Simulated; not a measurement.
# TlRu: the cost of one run

Computed with an electronic-structure code (DFT PBE, scalar-relativistic, plane waves, PAW, unless a step's input says otherwise).

**1. The structure to begin with**

It takes space group Pmma (No. 51, orthorhombic). Conventional cell: a = 4.999 Å, b = 3.308 Å, c = 5.104 Å, α = 90.00°, β = 90.00°, γ = 90.00°. Tl (site symmetry mm2) has 8 Ru at 3.04 to 3.06 Å and 4 Tl at 3.14 to 3.31 Å as nearest neighbours. Around Ru (site symmetry mm2) lie 8 Tl at 3.04 to 3.06 Å and 4 Ru at 3.15 to 3.31 Å.

Coordinates:

```cif
data_structure
_symmetry_space_group_name_H-M 'Pmma'
_symmetry_Int_Tables_number 51
_cell_length_a 4.9989
_cell_length_b 3.3081
_cell_length_c 5.1039
_cell_angle_alpha 90.000
_cell_angle_beta 90.000
_cell_angle_gamma 90.000
_cell_volume 84.40
loop_
_atom_site_label
_atom_site_type_symbol
_atom_site_symmetry_multiplicity
_atom_site_Wyckoff_symbol
_atom_site_fract_x
_atom_site_fract_y
_atom_site_fract_z
_atom_site_occupancy
Tl1 Tl 2 e 0.75000 0.00000 0.68700 1
Ru1 Ru 2 f 0.75000 0.50000 0.18800 1
```

This is candidate A: AuCd (B19) type (Pmma, No. 51).

(A quick probe on a coarse mesh, which set the mesh and smearing, is not shown.)

**3. A loose first relaxation (candidate A)**

Input file input.yaml:

```yaml
crystal:
  lattice:
    - [4.9989001719, 0.0, 0.0]
    - [0.0, 3.308095702, 0.0]
    - [0.0, 0.0, 5.1039190831]
  atoms:
    - { symbol: Tl, position: [0.75, 0.0, 0.687] }
    - { symbol: Tl, position: [0.25, 0.0, 0.313] }
    - { symbol: Ru, position: [0.75, 0.5, 0.188] }
    - { symbol: Ru, position: [0.25, 0.5, 0.812] }
basis:
  ecutwfc: 420
kpoints:
  mp_grid: { grid: [4, 6, 4] }
hamiltonian:
  xc: pbe
scf:
  occupations: { method: gaussian, width: 0.1 }
  lower_state_search: "off"
output:
  forces: true
  stress: true
  eigenvalues: true
relax:
  adjacent_minimum: "off"
  f_tol: 0.04
  max_steps: 70
  cell: { stress_tol: 0.4 }
```

The run is started by

```bash
$ dft run input.yaml --threads 1 --pin off --max-ram 2560MiB --backend cpu --events-out ev --progress --plain --runs-dir out
```

What time and memory should one allow on 1 thread of Arm Neoverse V1, shared host?

About 43 s, with a peak of 0.39 GiB.
